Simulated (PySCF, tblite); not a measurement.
**C₅H₁₁GeNO₂: geometry, infrared bands and NMR shifts**

Wanted: the infrared bands and NMR shifts of C₅H₁₁GeNO₂ (`O=[C](O)[GeH2][N]1CCCC1`), by calculation.

Computed with tblite 0.8.0 and PySCF 2.14.0, with density-fitted response routines of our own, on a single molecule in the gas phase. Atoms count from 0, in the outputs and in this text.

## 1. Starting geometry

20 atoms, charge 0, multiplicity 1; geometry from: force field or distance geometry start.

Bonds of the start (Å): O0–C1 1.28, C1–O2 1.40, C1–Ge3 1.91, Ge3–N4 1.79, N4–C5 1.40, C5–C6 1.51, C6–C7 1.52, C7–C8 1.52, C8–N4 1.39, O2–H9 1.00, Ge3–H10 1.56, Ge3–H11 1.55, C5–H12 1.10, C5–H13 1.11, C6–H14 1.10, C6–H15 1.12, C7–H16 1.12, C7–H17 1.10, C8–H18 1.11, C8–H19 1.09.

## 2. Relaxing the molecule with GFN2-xTB

What the job is given:

```
{"job": {"kind": "relax", "xc": "GFN2-xTB", "basis": "xTB"}, "charge": 0, "multiplicity": 1}
O      3.638300     1.431500     0.359900
C      2.954200     0.444700    -0.089300
O      3.390000    -0.871500     0.083100
Ge     1.321000     0.869400    -0.989800
N     -0.098300     0.210600    -0.118900
C     -1.104600     1.043900     0.381400
C     -2.323900     0.153300     0.347400
C     -1.891900    -1.142100    -0.328800
C     -0.385200    -1.152000    -0.104100
H      4.245800    -1.048300     0.565600
H      1.439300     0.228800    -2.409400
H      1.178500     2.400500    -1.210200
H     -1.219500     1.961400    -0.214400
H     -0.843300     1.366700     1.410700
H     -3.176500     0.634700    -0.155500
H     -2.633900    -0.126100     1.384900
H     -2.064200    -0.992200    -1.424000
H     -2.401800    -2.027600     0.085100
H     -0.162700    -1.624600     0.873400
H      0.133400    -1.750300    -0.859900
```

Command:

```sh
OMP_NUM_THREADS=1 python probes_run.py task.json out
```

The driver reads the jobs from task.json and runs them one after another.

Standard output:

```text
step      E/eV     max force
  0    -796.43158    5.686
  1    -796.85871    5.376
  2    -797.04225    1.458
  3    -797.10028    0.865
  4    -797.18668    0.921
  5    -797.22493    0.718
  6    -797.25434    0.494
  7    -797.26473    0.217
  8    -797.27091    0.167
  9    -797.27384    0.151
 10    -797.27645    0.142
 11    -797.27848    0.137
 12    -797.28066    0.160
 13    -797.28313    0.156
 14    -797.28586    0.158
 15    -797.28833    0.088
 16    -797.29024    0.092
 17    -797.29179    0.081
 18    -797.29322    0.107
 19    -797.29470    0.109
 20    -797.29645    0.111
 21    -797.29854    0.118
 22    -797.30081    0.104
 23    -797.30301    0.108
 24    -797.30501    0.104
 25    -797.30677    0.094
 26    -797.30814    0.064
 27    -797.30907    0.066
 28    -797.30977    0.053
 29    -797.31042    0.057
 30    -797.31098    0.049
 31    -797.31144    0.045
 32    -797.31194    0.053
 33    -797.31276    0.082
 34    -797.31427    0.133
 35    -797.31660    0.159
 36    -797.31926    0.126
 37    -797.32166    0.109
 38    -797.32368    0.094
 39    -797.32595    0.151
 40    -797.32906    0.189
 41    -797.33229    0.145
 42    -797.33421    0.141
 43    -797.33722    0.127
 44    -797.33960    0.116
 45    -797.34300    0.110
 46    -797.34506    0.128
 47    -797.34734    0.137
 48    -797.34939    0.136
 49    -797.35166    0.133
 50    -797.35323    0.088
 51    -797.35436    0.088
 52    -797.35549    0.107
 53    -797.35714    0.120
 54    -797.35982    0.091
 55    -797.36188    0.097
 56    -797.36464    0.102
 57    -797.36683    0.114
 58    -797.36860    0.111
 59    -797.37031    0.095
 60    -797.37188    0.184
 61    -797.37394    0.158
 62    -797.37614    0.109
 63    -797.37897    0.150
 64    -797.37968    0.112
 65    -797.38079    0.063
 66    -797.38114    0.035
 67    -797.38141    0.032
 68    -797.38163    0.039
 69    -797.38181    0.028
 70    -797.38194    0.023
 71    -797.38202    0.018
 72    -797.38210    0.021
 73    -797.38216    0.020
 74    -797.38220    0.014
 75    -797.38223    0.010
 76    -797.38225    0.009
```

Hardware: 1 thread of Arm Neoverse N1, shared host.

Along the way: (not every step is listed)

| step | energy from step 0 (eV) | largest force (eV/Å) |
| --- | --- | --- |
| 0 | 0.0000 | 5.6860 |
| 1 | -0.4271 | 5.3755 |
| 2 | -0.6107 | 1.4581 |
| 3 | -0.6687 | 0.8652 |
| 4 | -0.7551 | 0.9215 |
| 5 | -0.7933 | 0.7177 |
| 6 | -0.8228 | 0.4936 |
| 7 | -0.8331 | 0.2171 |
| 8 | -0.8393 | 0.1672 |
| 14 | -0.8543 | 0.1583 |
| 20 | -0.8649 | 0.1108 |
| 26 | -0.8766 | 0.0645 |
| 32 | -0.8804 | 0.0531 |
| 38 | -0.8921 | 0.0940 |
| 44 | -0.9080 | 0.1156 |
| 50 | -0.9216 | 0.0884 |
| 56 | -0.9331 | 0.1022 |
| 62 | -0.9446 | 0.1095 |
| 68 | -0.9500 | 0.0393 |
| 71 | -0.9504 | 0.0184 |
| 72 | -0.9505 | 0.0205 |
| 73 | -0.9506 | 0.0200 |
| 74 | -0.9506 | 0.0143 |
| 75 | -0.9506 | 0.0099 |
| 76 | -0.9507 | 0.0093 |

Close pairs (by a distance rule), those that changed most:

```csv
bond,before (Å),after (Å),change (Å)
C1–Ge3,1.913,2.009,+0.096
O0–C1,1.282,1.200,-0.082
C1–O2,1.397,1.334,-0.063
Ge3–H10,1.562,1.502,-0.060
N4–C8,1.393,1.449,+0.056
Ge3–H11,1.553,1.500,-0.053
N4–C5,1.399,1.450,+0.051
C7–H16,1.119,1.089,-0.030
```

The end geometry stands in the next job.

## 3. Harmonic vibrations with GFN2-xTB

What the job is given:

```
{"job": {"kind": "ir", "xc": "GFN2-xTB", "basis": "xTB"}, "charge": 0, "multiplicity": 1}
O      3.232199     1.347289     1.017503
C      2.902342     0.592283     0.145660
O      3.441651    -0.616726    -0.017225
Ge     1.425561     0.846831    -1.192070
N     -0.189787     0.256247    -0.619343
C     -0.954526     0.946508     0.400935
C     -2.309908     0.227040     0.384823
C     -1.989034    -1.176318    -0.162466
C     -0.475312    -1.149060    -0.411427
H      4.134925    -0.794899     0.644183
H      1.728658     0.022695    -2.410580
H      1.222722     2.306649    -1.472697
H     -1.028199     2.008113     0.158182
H     -0.492702     0.846643     1.394578
H     -3.001857     0.745404    -0.276808
H     -2.750650     0.189171     1.379766
H     -2.520254    -1.351486    -1.096348
H     -2.261682    -1.962203     0.539506
H      0.052451    -1.548400     0.468555
H     -0.171748    -1.725104    -1.287460
```

Standard output:

```text
mode    cm-1     km/mol
  1      25.8      2.70
  2      33.8      0.39
  3      42.7      0.36
  4      61.5      0.32
  5     128.0      3.67
  6     179.4      0.35
  7     211.6      1.55
  8     299.1     13.07
  9     309.7      3.81
 10     338.4     41.03
 11     447.4     57.80
 12     462.2     80.94
 13     624.0    119.98
 14     633.7      0.64
 15     662.7     10.60
 16     686.7    141.01
 17     694.0    119.56
 18     706.7    107.96
 19     747.0    158.49
 20     834.1      8.29
 21     869.6      0.93
 22     960.5      1.30
 23     986.6     18.30
 24    1006.7      0.18
 25    1023.5     49.08
 26    1089.6      0.50
 27    1101.6    210.72
 28    1106.1     20.46
 29    1160.4     41.04
 30    1180.6      3.54
 31    1184.3      7.14
 32    1190.5     35.13
 33    1219.5      7.24
 34    1240.8     19.93
 35    1293.6      0.86
 36    1295.1      2.46
 37    1314.5      0.27
 38    1319.6     20.37
 39    1471.5      0.53
 40    1480.9      1.40
 41    1484.8      0.47
 42    1500.8      0.13
 43    1766.9    411.18
 44    1952.2    210.94
 45    2031.0    488.24
 46    2829.8     58.76
 47    2841.5     75.37
 48    2965.8     17.11
 49    2967.3     58.08
 50    2995.0      0.47
 51    3010.7     41.40
 52    3012.7     74.92
 53    3019.0     42.84
 54    3348.3     10.21
```

Which atoms move in the most intense modes:

```csv
cm⁻¹,km/mol,atoms
624,120.0,"C1 27 %, O0 25 %, H9 20 %, O2 14 %"
687,141.0,"H10 22 %, H9 19 %, H11 15 %"
694,119.6,"H9 36 %, N4 11 %"
747,158.5,"H11 42 %, H10 42 %"
1102,210.7,"O2 43 %, C1 26 %, H9 15 %"
1767,411.2,"C1 59 %, O0 38 %"
1952,210.9,"H10 60 %, H11 39 %"
2031,488.2,"H11 59 %, H10 39 %"
```

## 4. Nuclear shieldings: PBE0/pcSseg-1

Same as in step 3 but for these lines:

```diff
@@ -1,2 +1,2 @@
-{"job": {"kind": "ir", "xc": "GFN2-xTB", "basis": "xTB"}, "charge": 0, "multiplicity": 1}
+{"job": {"kind": "nmr", "xc": "PBE0", "basis": "pcSseg-1"}, "charge": 0, "multiplicity": 1}
 O      3.232199     1.347289     1.017503
```

With the program's defaults for keys left out, this is: GIAO PBE0/pcSseg-1 NMR shielding, non-relativistic, gas phase.

Standard output:

```text
coarse grid: 75992 points
cycle   1  E = -2478.1685710590  dE =  6.974e-01  |g| = 1.260e+00  |ddm| = 4.179e+00
cycle   2  E = -2477.7330211365  dE =  4.355e-01  |g| = 1.947e+00  |ddm| = 1.854e+00
cycle   3  E = -2478.3446651255  dE = -6.116e-01  |g| = 4.404e-01  |ddm| = 1.407e+00
cycle   4  E = -2478.3769925280  dE = -3.233e-02  |g| = 1.292e-01  |ddm| = 2.974e-01
cycle   5  E = -2478.3795193372  dE = -2.527e-03  |g| = 3.773e-02  |ddm| = 8.752e-02
cycle   6  E = -2478.3797632679  dE = -2.439e-04  |g| = 1.035e-02  |ddm| = 3.138e-02
cycle   7  E = -2478.3797821197  dE = -1.885e-05  |g| = 2.876e-03  |ddm| = 1.140e-02
cycle   8  E = -2478.3797836841  dE = -1.564e-06  |g| = 1.054e-03  |ddm| = 3.096e-03
final grid: 161584 points
cycle   9  E = -2478.3798091480  dE =  2.839e-07  |g| = 1.730e-03  |ddm| = 2.523e-03
cycle  10  E = -2478.3798078689  dE =  1.279e-06  |g| = 3.127e-03  |ddm| = 3.307e-03
cycle  11  E = -2478.3798096898  dE = -1.821e-06  |g| = 3.251e-04  |ddm| = 2.173e-03
cycle  12  E = -2478.3798097079  dE = -1.805e-08  |g| = 3.764e-05  |ddm| = 1.978e-04
cycle  13  E = -2478.3798097082  dE = -2.819e-10  |g| = 1.188e-05  |ddm| = 4.409e-05
converged SCF energy = -2478.3798097082

GIAO shielding tensors (ppm)
atom      isotropic    diamagn.    paramagn.     s11        s22        s33       span
  0 O     -159.240     402.136    -561.376   -461.064   -244.059    227.404    688.467
  1 C        6.405     256.073    -249.668    -97.334     40.373     76.175    173.509
  2 O       99.810     392.059    -292.250    -69.820    134.724    234.525    304.344
  3 Ge    1444.385    2755.452   -1311.066   1390.898   1406.439   1535.819    144.921
  4 N      210.137     331.557    -121.420    170.351    210.620    249.439     79.088
  5 C      132.648     246.179    -113.530    100.953    125.716    171.276     70.322
  6 C      159.747     249.495     -89.748    131.970    169.533    177.737     45.767
  7 C      159.658     249.357     -89.699    131.752    169.387    177.835     46.083
  8 C      132.697     246.206    -113.509    101.349    125.790    170.952     69.603
  9 H       25.190      29.119      -3.929     18.100     23.470     34.000     15.900
 10 H       26.790      29.095      -2.305     20.410     22.111     37.850     17.440
 11 H       27.059      29.190      -2.131     20.400     22.565     38.211     17.810
 12 H       28.372      31.380      -3.008     22.847     27.876     34.394     11.547
 13 H       28.935      32.407      -3.472     21.971     29.440     35.395     13.425
 14 H       29.859      29.848       0.011     24.520     27.550     37.507     12.987
 15 H       30.029      29.898       0.131     25.103     27.415     37.570     12.467
 16 H       29.849      29.897      -0.047     24.502     27.573     37.472     12.970
 17 H       30.033      29.958       0.074     25.085     27.459     37.554     12.469
 18 H       28.973      32.467      -3.494     21.939     29.595     35.385     13.446
 19 H       28.346      31.409      -3.063     22.916     27.872     34.249     11.333
```

Run time: 99 s. Hardware: 1 thread of Arm Neoverse N1, shared host; peak memory 1.1 GiB.

The references, computed at this level on geometries of the same kind, shield at (ppm): ¹H TMS 31.72, ¹³C TMS 186.9, ¹⁵N NH3 267.7, ¹⁷O H2O 336.1, ⁷³Ge GeMe4 1331. Their shielding less the atom's gives the shift. The references are single molecules in the gas phase, so shifts against H2O, NH3, PH3, H3PO4 or CFCl3 are not on the usual liquid scales and can be off by tens of ppm. Atoms listed in one row are averaged.

| atoms | environment | σ (ppm) | δ (ppm) |
| --- | --- | --- | --- |
| C1 | carbonyl carbon | 6.4 | 180.5 |
| C5, C8 | sp3 CH2 bonded to N | 132.7 | 54.3 |
| C6, C7 | sp3 CH2 in a ring | 159.7 | 27.2 |
| H9 | hydrogen on an acid hydroxyl oxygen | 25.19 | 6.53 |
| H10, H11 | hydrogen on a germanium bonded to C, N | 26.92 | 4.79 |
| H12, H13, H18, H19 | hydrogen on an sp3 CH2 bonded to N | 28.66 | 3.06 |
| H14, H15, H16, H17 | hydrogen on an sp3 CH2 in a ring | 29.94 | 1.77 |
| O0 | carbonyl oxygen | -159.2 | 495.3 |
| O2 | acid hydroxyl oxygen | 99.8 | 236.3 |
| Ge3 | germanium bonded to C, N, 2 H | 1444 | -113 |
| N4 | nitrogen bonded to 2 C, Ge, in a 5-membered ring | 210.1 | 57.6 |

The run also stored atomic charges by several schemes (e):

```
 atoms  Mulliken    IAO  Hirshfeld  ESP fit
    O0     -0.39  -0.44      -0.27    -0.55
    C1      0.18   0.29       0.12     0.71
    O2     -0.36  -0.47      -0.18    -0.63
   Ge3      0.72   0.71       0.38     0.03
    N4     -0.89  -0.47      -0.18    -0.16
C5, C8      0.02  -0.15      -0.03    -0.07
C6, C7     -0.22  -0.27      -0.07    -0.12
```

Mayer bond orders: O0–C1 1.91, C1–O2 1.10, C1–Ge3 0.69, Ge3–N4 0.88, N4–C5 0.94, C5–C6 1.04, C6–C7 1.04, C7–C8 1.04, C8–N4 0.94.

Ring of atoms N4, C5, C6, C7, C8: NICS(0) -7.5, NICS(1) -4.2, NICS(1)zz -5.6 ppm (means of both faces).

Orbitals, density, ELF and potential are computed afterwards from the orbital file.

Frontier orbitals at PBE0/pcSseg-1, with the share of their density that lies nearest to each atom:

| orbital | energy (eV) | lies on |
| --- | --- | --- |
| HOMO | -6.32 | N4 55 %; H13, H18 about 7 % each; O0 7 % |
| LUMO | -0.53 | C1 36 %; O0 20 %; Ge3 11 % |

ELF in a plane through or near 4 of the atoms.

Ten even steps from '0' (0.00) to '9' (1.00):
```
0000000000000000000000000000
0000000000000000000000000000
0000000000000000000000000000
0000000000000000000000000000
0000001210000000000000000000
0000035651000011000000000000
0000278984000698402662000000
0000486573000899726997100000
0001477473100599638998200000
0000024554100023126995000000
0000001232000000012210000000
0000798642001684024510000000
0002899764006998149983000000
0000687553008999149996000000
0000011110004995029993000000
0000000000000220003630000000
0000000000000000000000000000
0000000000000000000000000000
0000000000000000000000000000
0000000000000000000000000000
```
The map spans 13.1 Å across and 9.5 Å up, centred on the molecule. Atoms in the plane (x, y in Å): O0 (-3.3, 1.1), H9 (-3.9, -1.2), H13 (0.5, 1.1), H15 (2.8, 0.8).

On the surface of density 0.002 e/bohr³ the electrostatic potential runs from -1.57 V near O0 to 2.16 V near H9.

## 5. Summary of results

| quantity | value |
| --- | --- |
| strongest single infrared mode (GFN2-xTB) | 2031 cm⁻¹, 488 km/mol |
| zero-point energy (GFN2-xTB) | 96.3 kcal/mol |
| ¹³C shifts against TMS (PBE0/pcSseg-1, means over atoms taken as alike) | 180.5, 54.3, 27.2 ppm |
| ¹H shifts against TMS (PBE0/pcSseg-1, means over atoms taken as alike) | 6.53, 4.79, 3.06, 1.77 ppm |
| ¹⁷O shifts against H2O (PBE0/pcSseg-1) | 495.3, 236.3 ppm |
| ⁷³Ge shifts against GeMe4 (PBE0/pcSseg-1) | -113 ppm |
| ¹⁵N shifts against NH3 (PBE0/pcSseg-1) | 57.6 ppm |
| surface potential, least and greatest | -1.57 V and 2.16 V |

The optimisation took 76 steps and gained 0.951 eV; among the close pairs (by a distance rule), C1–Ge3 changed most, from 1.913 to 2.009 Å. No mode is imaginary among the 54: a minimum at this level. The strongest single mode, at 2031 cm⁻¹, moves mainly H11 and H10. Unscaled tight-binding wavenumbers are off by several per cent, some by more. Its intensities can rank the bands wrongly. At PBE0/pcSseg-1: The widest tensor belongs to O0: span 688 ppm, with a paramagnetic part of -561 ppm. By nearest atom (PBE0/pcSseg-1), the HOMO sits on N4 55 %; H13, H18 about 7 % each and the LUMO on C1 36 %; O0 20 %. Spin-orbit coupling is left out, which matters for shieldings and couplings at and beside the heavy atoms.
